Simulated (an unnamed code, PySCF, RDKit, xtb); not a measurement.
**CHAuS2: from the formula to a structure**

Given the formula CHAuS2 and nothing else, which arrangement of the atoms is the most stable in the gas at 298.15 K, and what are its properties?

The funnel: GFN2-xTB relaxations, single points with a density functional, relaxations at PBE0-D3(BJ)/def2-SVP, harmonic vibrations, and a last energy at a higher level. All values are calculated.

7 further runs of the same task are left out: 7 set aside as unsound or not needed.

## 1. Possible bonding patterns

All bonding patterns within simple valence rules are listed by program: one Lewis structure each, at most two rings and one unusual centre or charged pair. O–O, O–halogen and N–halogen bonds and N–N–N chains are not drawn. That gives 20 candidates.

c079 S=[C+][Au-][SH]; c131 SS#[C][Au]; c135 S=[SH]#[C][Au]; c159 [Au][S@@]1=CS1; c254 C#[S](=S)[Au]; c257 S=C=[SH][Au]; c260 S=[C](S)[Au]; c267 [Au][C]1=[SH]S1; c299 [SH]#C[S][Au]; c384 S=C[S][Au]; c435 S1[C@H]2[Au-][S@+]12; c455 S[C]1=[S+][Au-]1; c531 S=C=[S+][AuH-]; c543 C1=[S+][Au-][S]1; c569 S1[C@@H]2[Au-][S@+]12; c689 S=S=[CH][Au]; c843 C#S[S][Au]; c856 [CH+]1S[S][Au-]1; c867 [Au][CH]1SS1; c973 S=[C]1[SH+][Au-]1.

Candidates are built by distance geometry, with a force field where one applies, in up to four conformers (letters a to d). 6 starts with atoms placed at random are added, to find patterns that the rules miss.

## 2. First filter: tight binding

All 27 starts are relaxed the same way. One of them, c543a (enumerated, embedded by distance geometry and UFF), in full:

Input file start.xyz:

```xyz
5
c543a
C     -2.061416    -0.385770     0.710034
Au    -2.293733    -2.917344     2.143464
S     -1.287989    -1.079677     1.694957
S     -3.273649    -1.662407     0.721661
H     -1.961582     0.555177     0.199942
```

Run with:

```
$ xtb start.xyz --gfn 2 --opt
```

The log of the run (excerpt; [...] marks lines left out):

```text
* xtb version 6.7.1
[...]
          :  # basis functions                  35          :
[...]
          :  # electrons                        28          :
[...]
          :  Hamiltonian                  GFN2-xTB          :
[...]
          :  net charge                          0          :
          :  unpaired electrons                  0          :
[...]
   *** convergence criteria satisfied after 17 iterations ***
[...]
   *** GEOMETRY OPTIMIZATION CONVERGED AFTER 11 ITERATIONS ***
[...]
   *** convergence criteria satisfied after 3 iterations ***
[...]
         ::                     SUMMARY                     ::
         :::::::::::::::::::::::::::::::::::::::::::::::::::::
         :: total energy             -13.001074575403 Eh    ::
         :: gradient norm              0.000439390972 Eh/a0 ::
         :: HOMO-LUMO gap              1.707545294553 eV    ::
         ::.................................................::
         :: SCC energy               -13.062648907975 Eh    ::
         :: -> isotropic ES            0.015785074308 Eh    ::
         :: -> anisotropic ES          0.000275134891 Eh    ::
         :: -> anisotropic XC          0.002989562168 Eh    ::
         :: -> dispersion             -0.005026580961 Eh    ::
         :: repulsion energy           0.061574332573 Eh    ::
         :: add. restraining           0.000000000000 Eh    ::
         :: total charge              -0.000000000000 e     ::
         :::::::::::::::::::::::::::::::::::::::::::::::::::::
[...]
        14        2.0000           -0.3746209             -10.1940 (HOMO)
        15                         -0.3118698              -8.4864 (LUMO)
[...]
     #   Z          covCN         q      C6AA      α(0)
     1   6 C        2.927     0.091    25.982     8.359
     2  79 Au       1.735     0.289   271.249    31.550
     3  16 S        2.016    -0.226   150.716    20.663
     4  16 S        2.019    -0.226   150.713    20.662
     5   1 H        0.926     0.072     2.063     2.246
[...]
     #   Z sym  total        # sym  WBO       # sym  WBO       # sym  WBO
 ---------------------------------------------------------------------------
     1   6 C    3.962 --     3 S    1.502     4 S    1.500     5 H    0.962
     2  79 Au   1.053 --     4 S    0.518     3 S    0.515
     3  16 S    2.405 --     1 C    1.502     2 Au   0.515     4 S    0.383
     4  16 S    2.407 --     1 C    1.500     2 Au   0.518     3 S    0.383
     5   1 H    0.995 --     1 C    0.962
 ---------------------------------------------------------------------------
[...]
molecular dipole:
                 x           y           z       tot (Debye)
 q only:       -0.051      -0.662       0.380
   full:       -0.049      -0.645       0.370       1.894
molecular quadrupole (traceless):
[...]
          | TOTAL ENERGY              -13.001074575403 Eh   |
          | GRADIENT NORM               0.000439390972 Eh/α |
          | HOMO-LUMO GAP               1.707545294553 eV   |
           -------------------------------------------------
[...]
```

## 3. What the search left

27 of the 27 relaxations converged; 6 ended on a minimum already found. 21 distinct structures remain:

```csv
label,start,SMILES after,spin,energy (kcal/mol),note
c543a,drawn,[CH]1[S][Au][S]1 ‡,singlet,0.0,
c531a,drawn,[AuH].[S][C][S] ‡,singlet,6.9,fell apart
c628,random,[AuH].[S][C][S] ‡,singlet,7.2,fell apart
c384a,drawn,S=C[S][Au],singlet,10.7,
c689a,drawn,S=S=[CH][Au],singlet,28.9,
c260a,drawn,S=[C](S)[Au],singlet,30.4,
c455a,drawn,S=[C](S)[Au],singlet,34.9,bonds changed
c079b,drawn,[S][C][Au][SH] ‡,singlet,35.2,
c711,random,[AuH][C]1[S][S]1 ‡,singlet,38.8,
c299a,drawn,[SH][C][S][Au] ‡,singlet,40.4,
c142,random,[SH]#C[S][Au],singlet,43.6,
c843a,drawn,C#S[S][Au],singlet,46.4,
c159a,drawn,[Au][S]1[CH][S]1 ‡,singlet,51.4,
c435a,drawn,[CH]1[S]2[Au][S]12 ‡,singlet,52.4,bonds changed
c867a,drawn,[CH]1[S]2[Au][S]12 ‡,singlet,55.6,
c231,random,[AuH].[C]1[S][S]1 ‡,singlet,57.0,fell apart
c131a,drawn,SS#[C][Au],singlet,59.5,
c257a,drawn,[S][C][SH][Au] ‡,singlet,62.0,
c254a,drawn,C#[S](=S)[Au],singlet,80.7,
c267a,drawn,[Au][C]1[S][SH]1 ‡,singlet,81.1,
c135a,drawn,S=[SH]#[C][Au],singlet,109.7,
```

‡ marks the bonded skeleton alone, with all bonds drawn single: no Lewis structure was assigned that passes a check against the bond lengths.

## 4. Screening with a density functional

A choice of the minima (the low ones first, few conformers of a pattern, up to a cap) and the lowest that fell apart get a single point at r2SCAN-D4/def2-SVP on the tight-binding geometry. The lowest singlets are also tried as triplets at the same geometry (label ending in t). The first, c543a:

Input file input.yaml:

```yaml
basis:
  gaussian: {orbitals: def2-SVP}
crystal:
  periodic: [false, false, false]
  atoms:
    - {symbol: C, position_ang: [-2.131150, -0.513374, 0.757508]}
    - {symbol: Au, position_ang: [-2.319196, -3.016101, 2.197384]}
    - {symbol: S, position_ang: [-0.911377, -0.897709, 1.819931]}
    - {symbol: S, position_ang: [-3.451799, -1.484013, 0.476248]}
    - {symbol: H, position_ang: [-2.064846, 0.421176, 0.218987]}
hamiltonian: {xc: r2scan, dispersion: d4}
scf: {lower_state_search: "off"}
```

Run with:

```
$ dft run input.yaml --threads 2 --pin off --max-ram 4350MiB --events-out events.jsonl --progress --plain --runs-dir runs
```

The log of the run (excerpt; [...] marks lines left out):

```text
Warning: RAYON_NUM_THREADS=2 ignored (pool sized by the plan → 2); use --threads N
Functional definition: r2SCAN
  name "r2SCAN"
[...]
946 factors; their error is unknown
[...]
mean field -26409.28974404 eV, -970.5234972338 hartree, gradient 1.7e-6 eV, S^2 0.000000; 0 other end points of the search recorded, 0 dependent functions left out
reference -26409.28975499 eV, -970.5234976364 hartree; 29, 29 occupied and 58, 58 virtual orbitals, 946 factors
Total energy: -26409.33107444 eV, -970.5250160983 hartree
Checks for a lower state left out: stability, starts, cluster_reference, orbital_swaps, neighbouring_geometries, increment
```

It took 1.9 s on 2 threads of Intel Xeon at 2.70GHz, shared host.

Relative energies in kcal/mol, each column from its lowest structure that stays in one piece:

| label | SMILES | spin | GFN2-xTB | r2SCAN-D4/def2-SVP |
| --- | --- | --- | --- | --- |
| c543a | [CH]1[S][Au][S]1 ‡ | singlet | 0.0 | 0.0 |
| c384a | S=C[S][Au] | singlet | 10.7 | 0.7 |
| c260a | S=[C](S)[Au] | singlet | 30.4 | 6.0 |
| c531a | [AuH].[S][C][S] ‡ | singlet | 6.9 | 6.1 |
| c543at | [CH]1[S][Au][S]1 ‡ | triplet | – | 21.2 |
| c689a | S=S=[CH][Au] | singlet | 28.9 | 26.5 |
| c384at | S=C[S][Au] | triplet | – | 42.7 |
| c260at | S=[C](S)[Au] | triplet | – | 53.2 |

‡ marks the bonded skeleton alone, with all bonds drawn single: no Lewis structure was assigned that passes a check against the bond lengths.

## 5. Relaxing the best candidates

3 candidates are relaxed at PBE0-D3(BJ)/def2-SVP (chosen among the lowest in one piece). The first, c543a:

Input file input.yaml:

```yaml
crystal:
  periodic: [false, false, false]
  atoms:
    - symbol: C
      position_ang: [-2.131150, -0.513374, 0.757508]
    - symbol: Au
      position_ang: [-2.319196, -3.016101, 2.197384]
    - symbol: S
      position_ang: [-0.911377, -0.897709, 1.819931]
    - symbol: S
      position_ang: [-3.451799, -1.484013, 0.476248]
    - symbol: H
      position_ang: [-2.064846, 0.421176, 0.218987]
basis:
  gaussian: {orbitals: def2-SVP}
hamiltonian: {xc: {name: PBE0}, dispersion: d3bj}
scf: {lower_state_search: off}
relax: {f_tol: 0.003}
```

Run with:

```
$ dft run input.yaml --threads 2 --pin off --max-ram 4350MiB --events-out events.jsonl --progress --plain --runs-dir runs
```

The log of the run (excerpt; [...] marks lines left out):

```text
Warning: RAYON_NUM_THREADS=2 ignored (pool sized by the plan → 2); use --threads N
[...]
Functional definition: PBE0
  name "PBE0"
[...]
926 factors; integrals over basis functions are off by at most 2.3e-4 eV
[...]
mean field -26400.70997205 eV, -970.2081964290 hartree, gradient 7.8e-6 eV, S^2 0.000000; 0 other end points of the search recorded, 0 dependent functions left out
[...]
reference -26400.70999862 eV, -970.2081974054 hartree; 29, 29 occupied and 58, 58 virtual orbitals, 926 factors
relax step   1: F+E_penalty+E_count = -26400.88679929 eV  Δ(F+E_penalty+E_count) = +0.000e0 eV  max|allowed force component| = 9.874e-1 eV/Å  Δτ_max = 0.0000 Å  (17 SCF iters, accepted)
[...]
relax step   8: F+E_penalty+E_count = -26400.92429704 eV  Δ(F+E_penalty+E_count) = -9.946e-6 eV  max|allowed force component| = 5.634e-2 eV/Å  Δτ_max = 0.0013 Å  (16 SCF iters, accepted)
[...]
relax step  27: F+E_penalty+E_count = -26400.95968334 eV  Δ(F+E_penalty+E_count) = -1.205e-4 eV  max|allowed force component| = 3.063e-2 eV/Å  Δτ_max = 0.0050 Å  (17 SCF iters, accepted)
[...]
relax step  28: F+E_penalty+E_count = -26400.95975953 eV  Δ(F+E_penalty+E_count) = -7.619e-5 eV  max|allowed force component| = 2.433e-3 eV/Å  Δτ_max = 0.0044 Å  (16 SCF iters, accepted)
Total energy: -26400.95978641 eV, -970.2173769374 hartree
Atom 0 at    -2.084405    -0.479247     0.855891 Å, force    -0.000952    -0.002097     0.000255 eV/Å
Atom 1 at    -2.445056    -3.262395     1.958235 Å, force    -0.000198    -0.000400     0.000491 eV/Å
Atom 2 at    -0.731124    -0.600293     1.764547 Å, force     0.000249    -0.000091    -0.000109 eV/Å
Atom 3 at    -3.342539    -1.599247     0.600270 Å, force     0.000974     0.000156    -0.000004 eV/Å
Atom 4 at    -2.275243     0.451160     0.291115 Å, force    -0.000073     0.002433    -0.000633 eV/Å
Dipole moment:    -0.124223    -0.359179     0.093228 e Å
Checks for a lower state left out: stability, starts, cluster_reference, orbital_swaps, neighbouring_geometries, increment
```

Run time: 62 s. Hardware: 2 threads of Intel Xeon at 2.70GHz, shared host.

Energy change by step (eV): 0.0000, -0.0299, 0.0355, -0.0350, -0.0316, -0.0374, -0.0375, -0.0375, -0.0375, -0.0375, -0.0376, -0.0376, -0.0376, -0.0376, -0.0376, -0.0375, -0.0377, -0.0378, -0.0313, -0.0383, -0.0435, -0.0514, -0.0694, -0.0728, -0.0709, -0.0722, -0.0729, -0.0730.

After the run. Bond lengths: C1–S3 1.635 Å, C1–S4 1.704 Å, Au2–S4 2.327 Å, C1–H5 1.105 Å. Angles: S3–C1–S4 130.3°, C1–S4–Au2 95.6°, S3–C1–H5 119.3°, S4–C1–H5 110.4°.

## 6. The relaxed candidates

```csv
label,spin,r2SCAN-D4/def2-SVP (kcal/mol),"PBE0-D3(BJ)/def2-SVP, relaxed (kcal/mol)",time,note
c543a,singlet,0.0,0.0,62 s,rearranged to S=C[S][Au]
c384a,singlet,0.7,4.1,20 s,
c260a,singlet,6.0,10.0,17 s,
```

c543a: Bond lengths: C1–S3 1.635 Å, C1–S4 1.704 Å, Au2–S4 2.327 Å, C1–H5 1.105 Å. Angles: S3–C1–S4 130.3°, C1–S4–Au2 95.6°, S3–C1–H5 119.3°, S4–C1–H5 110.4°.

c384a: Bond lengths: C1–S3 1.624 Å, C1–S4 1.726 Å, Au2–S4 2.281 Å, C1–H5 1.101 Å. Angles: S3–C1–S4 119.5°, C1–S4–Au2 106.4°, S3–C1–H5 123.3°, S4–C1–H5 117.2°.

c260a: Bond lengths: C1–Au2 1.992 Å, C1–S3 1.613 Å, C1–S4 1.728 Å, S4–H5 1.362 Å. Angles: Au2–C1–S3 123.0°, Au2–C1–S4 108.9°, S3–C1–S4 128.1°, C1–S4–H5 96.7°.

## 7. Vibrations and thermal terms

The lowest few in one piece go on as finalists. Harmonic vibrations at PBE0-D3(BJ)/def2-SVP test each finalist and give the zero-point energy and the thermal terms. The first, c543a:

Input file input.yaml:

```yaml
crystal:
  periodic: [false, false, false]
  atoms:
    - {symbol: C, position_ang: [-2.084405, -0.479247, 0.855891]}
    - {symbol: Au, position_ang: [-2.445056, -3.262395, 1.958235]}
    - {symbol: S, position_ang: [-0.731124, -0.600293, 1.764547]}
    - {symbol: S, position_ang: [-3.342539, -1.599247, 0.600270]}
    - {symbol: H, position_ang: [-2.275243, 0.451160, 0.291115]}
basis:
  gaussian:
    orbitals: def2-SVP
hamiltonian:
  xc: pbe0
  dispersion: d3bj
scf:
  lower_state_search: "off"
phonons: {}
```

Run with:

```
$ dft run input.yaml --threads 2 --pin off --max-ram 4350MiB --events-out events.jsonl --progress --plain --runs-dir runs
```

The log of the run (excerpt; [...] marks lines left out):

```text
Warning: RAYON_NUM_THREADS=2 ignored (pool sized by the plan → 2); use --threads N
[... 2 set-up lines as earlier in the session ...]
[...]
928 factors; integrals over basis functions are off by at most 2.5e-4 eV
[...]
mean field -26400.78503220 eV, -970.2109548386 hartree, gradient 6.2e-6 eV, S^2 0.000000; 0 other end points of the search recorded, 0 dependent functions left out
[...]
reference -26400.78505911 eV, -970.2109558273 hartree; 29, 29 occupied and 58, 58 virtual orbitals, 928 factors
[...]
928 factors; integrals over basis functions are off by at most 2.5e-4 eV
mean field -26400.78490870 eV, -970.2109503001 hartree, gradient 1.7e-6 eV, S^2 0.000000; 0 other end points of the search recorded, 0 dependent functions left out
[...]
reference -26400.78493561 eV, -970.2109512889 hartree; 29, 29 occupied and 58, 58 virtual orbitals, 928 factors
[...]
928 factors; integrals over basis functions are off by at most 2.5e-4 eV
[...]
mean field -26400.78500667 eV, -970.2109539004 hartree, gradient 3.0e-6 eV, S^2 0.000000; 0 other end points of the search recorded, 0 dependent functions left out
[...]
reference -26400.78503358 eV, -970.2109548892 hartree; 29, 29 occupied and 58, 58 virtual orbitals, 928 factors
Total energy: -26400.95979078 eV, -970.2173770980 hartree
Atom 0 at    -2.084405    -0.479247     0.855891 Å, force    -0.000929    -0.002183     0.000307 eV/Å
Atom 1 at    -2.445056    -3.262395     1.958235 Å, force    -0.000217    -0.000326     0.000443 eV/Å
Atom 2 at    -0.731124    -0.600293     1.764547 Å, force     0.000236    -0.000064    -0.000129 eV/Å
Atom 3 at    -3.342539    -1.599247     0.600270 Å, force     0.000982     0.000123     0.000017 eV/Å
Atom 4 at    -2.275243     0.451160     0.291115 Å, force    -0.000072     0.002450    -0.000638 eV/Å
Dipole moment:    -0.124224    -0.359180     0.093227 e Å
Vibrations: 58.56 238.14 273.24 431.59 758.74 834.41 1073.06 1231.34 3102.05 cm⁻¹, zero-point energy 0.496008 eV
Checks for a lower state left out: stability, starts, cluster_reference, orbital_swaps, neighbouring_geometries, increment
```

It took 59 s on 2 threads of Intel Xeon at 2.70GHz, shared host.

## 8. Thermal terms of the finalists

At 298.15 K and 1 atm, ideal gas, rigid rotor and harmonic oscillator:

```csv
label,SMILES,spin,point group,lowest mode (cm⁻¹),zero-point (kcal/mol),G − E (kcal/mol)
c543a,S=C[S][Au],singlet,Cs,59,11.4,-8.8
c384a,S=C[S][Au],singlet,Cs,109,11.4,-8.8
c260a,S=[C](S)[Au],singlet,Cs,169,10.2,-9.6
```

## 9. Energies at the top level

Single points at CCSD(T)/def2-TZVP on the refined geometries decide the order.

c543a, CCSD(T)/def2-TZVP:

input.yaml: that of step 7 with these lines changed.

```diff
@@ -9,9 +9,3 @@
 basis:
-  gaussian:
-    orbitals: def2-SVP
-hamiltonian:
-  xc: pbe0
-  dispersion: d3bj
-scf:
-  lower_state_search: "off"
-phonons: {}
+  gaussian: {orbitals: def2-TZVP}
+correlation: {method: ccsd_t, frozen_orbitals: {Au: 0, C: 1, S: 5, H: 0}}
```

Run with:

```
$ dft run input.yaml --threads 2 --pin off --max-ram 4350MiB --events-out events.jsonl --progress --plain --runs-dir runs
```

The log of the run (excerpt; [...] marks lines left out):

```text
Warning: RAYON_NUM_THREADS=2 ignored (pool sized by the plan → 2); use --threads N
Functional definition: HF
  name "HF"
[...]
1065 factors; integrals over basis functions are off by at most 8.9e-4 eV
[...]
mean field -26349.68450006 eV, -968.3330449195 hartree, gradient 5.8e-6 eV, S^2 0.000000; 1 other end points of the search recorded, 0 dependent functions left out
11 core orbitals not correlated: weight in the atoms' cores, before any rotation towards them, 1.000 or more for the frozen orbitals, at most 0.000 for the correlated occupied ones
reference -26349.68450006 eV, -968.3330449195 hartree; 18, 18 occupied and 122, 122 virtual orbitals, 1065 factors
second order -24.84014332 eV of doubles, -0.00000000 eV of singles
cycle   1  -23.64769619 eV  change     1.2e0 eV  update   1.7e-1
[...]
cycle  15  -24.70275377 eV  change   -5.7e-6 eV  update   1.0e-5
perturbative correction -1.19006893 eV, -0.0437342265 hartree
Total energy: -26375.57732276 eV, -969.2845886030 hartree
```

It took 47 s on 2 threads of Intel Xeon at 2.70GHz, shared host; peak memory 1.2 GiB.

## 10. c384a at CCSD(T)/def2-TZVP

Input file input.yaml:

```yaml
crystal:
  periodic: [false, false, false]
  atoms:
    - {symbol: C, position_ang: [-0.466797, -1.711947, 1.978541]}
    - {symbol: Au, position_ang: [-1.954881, -0.540966, -0.631449]}
    - {symbol: S, position_ang: [-0.128833, -2.589013, 3.302529]}
    - {symbol: S, position_ang: [-1.938958, -1.996533, 1.124288]}
    - {symbol: H, position_ang: [0.200481, -0.930195, 1.584555]}
basis:
  gaussian: {orbitals: def2-TZVP}
correlation: {method: ccsd_t, frozen_orbitals: {Au: 0, C: 1, S: 5, H: 0}}
```

Run with:

```
$ dft run input.yaml --threads 2 --pin off --max-ram 4350MiB --events-out events.jsonl --progress --plain --runs-dir runs
```

The log of the run (excerpt; [...] marks lines left out):

```text
Warning: RAYON_NUM_THREADS=2 ignored (pool sized by the plan → 2); use --threads N
[... 2 set-up lines as earlier in the session ...]
[...]
1064 factors; integrals over basis functions are off by at most 9.1e-4 eV
[...]
mean field -26349.45640670 eV, -968.3246626431 hartree, gradient 2.8e-6 eV, S^2 0.000000; 1 other end points of the search recorded, 0 dependent functions left out; unrestricted orbitals would lower it
[...]
11 core orbitals not correlated: weight in the atoms' cores, before any rotation towards them, 1.000 or more for the frozen orbitals, at most 0.000 for the correlated occupied ones
reference -26349.45640670 eV, -968.3246626431 hartree; 18, 18 occupied and 122, 122 virtual orbitals, 1064 factors
second order -24.98369259 eV of doubles, -0.00000000 eV of singles
cycle   1  -23.74312652 eV  change     1.2e0 eV  update   1.8e-1
[...]
cycle  14  -24.81398138 eV  change   -9.5e-6 eV  update   1.3e-5
perturbative correction -1.18026566 eV, -0.0433739629 hartree
Total energy: -26375.45065373 eV, -969.2799336021 hartree
```

It took 54 s on 2 threads of Intel Xeon at 2.70GHz, shared host; peak memory 1.2 GiB.

For c384a the log finds that unrestricted Hartree-Fock orbitals lie lower, a sign to watch the closed-shell reference there.

## 11. The ranking

Energies in kcal/mol from c543a; G adds the thermal terms to the CCSD(T)/def2-TZVP energy.

```csv
label,SMILES,spin,PBE0-D3(BJ)/def2-SVP,HF/def2-TZVP,MP2/def2-TZVP,CCSD(T)/def2-TZVP,G,share at equilibrium,T1
c543a,S=C[S][Au],singlet,0.0,0.0,0.0,0.0,0.0,99.2 %,0.028
c384a,S=C[S][Au],singlet,4.1,5.3,1.9,2.9,2.9,0.8 %,0.029
c260a,S=[C](S)[Au],singlet,10.0,22.3,4.1,7.5,6.6,< 0.1 %,0.033
```

Lowest found: c543a, `S=C[S][Au]`, a singlet of point group Cs. Bond lengths: C1–S3 1.635 Å, C1–S4 1.704 Å, Au2–S4 2.327 Å, C1–H5 1.105 Å. Angles: S3–C1–S4 130.3°, C1–S4–Au2 95.6°, S3–C1–H5 119.3°, S4–C1–H5 110.4°.

```xyz
5

C    -2.0844   -0.4792    0.8559
Au   -2.4451   -3.2624    1.9582
S    -0.7311   -0.6003    1.7645
S    -3.3425   -1.5992    0.6003
H    -2.2752    0.4512    0.2911
```

## 12. Density, orbitals and dipole (PBE0/def2-TZVPD)

Input file input.yaml:

```yaml
crystal:
  periodic: [false, false, false]
  atoms:
    - {symbol: C, position_ang: [-2.084405, -0.479247, 0.855891]}
    - {symbol: Au, position_ang: [-2.445056, -3.262395, 1.958235]}
    - {symbol: S, position_ang: [-0.731124, -0.600293, 1.764547]}
    - {symbol: S, position_ang: [-3.342539, -1.599247, 0.600270]}
    - {symbol: H, position_ang: [-2.275243, 0.451160, 0.291115]}
basis:
  gaussian:
    orbitals: def2-TZVPD
hamiltonian:
  xc: pbe0
output: {forces: true, orbitals: {seedname: orbitals}}
```

Run with:

```
$ dft run input.yaml --threads 2 --pin off --max-ram 4350MiB --events-out events.jsonl --progress --plain --runs-dir runs
```

The log of the run (excerpt; [...] marks lines left out):

```text
Warning: RAYON_NUM_THREADS=2 ignored (pool sized by the plan → 2); use --threads N
[... 2 set-up lines as earlier in the session ...]
[...]
1266 factors; their error is unknown
[...]
mean field -26409.68988576 eV, -970.5382021709 hartree, gradient 6.0e-5 eV, S^2 0.000000; 0 other end points of the search recorded, 0 dependent functions left out
[...]
reference -26409.68993129 eV, -970.5382038441 hartree; 29, 29 occupied and 152, 152 virtual orbitals, 1266 factors
Total energy: -26409.68993129 eV, -970.5382038441 hartree
Atom 0 at    -2.084405    -0.479247     0.855891 Å, force    -0.105865     0.060176    -0.095488 eV/Å
Atom 1 at    -2.445056    -3.262395     1.958235 Å, force    -0.117951     0.324168    -0.228462 eV/Å
Atom 2 at    -0.731124    -0.600293     1.764547 Å, force    -0.255976    -0.043241    -0.140585 eV/Å
Atom 3 at    -3.342539    -1.599247     0.600270 Å, force     0.409075    -0.072355     0.291032 eV/Å
Atom 4 at    -2.275243     0.451160     0.291115 Å, force     0.070718    -0.268748     0.173503 eV/Å
Dipole moment:    -0.142686    -0.427721     0.114380 e Å
```

Run time: 5.4 s. Hardware: 2 threads of Intel Xeon at 2.70GHz, shared host.

[end of part 1 of 2]
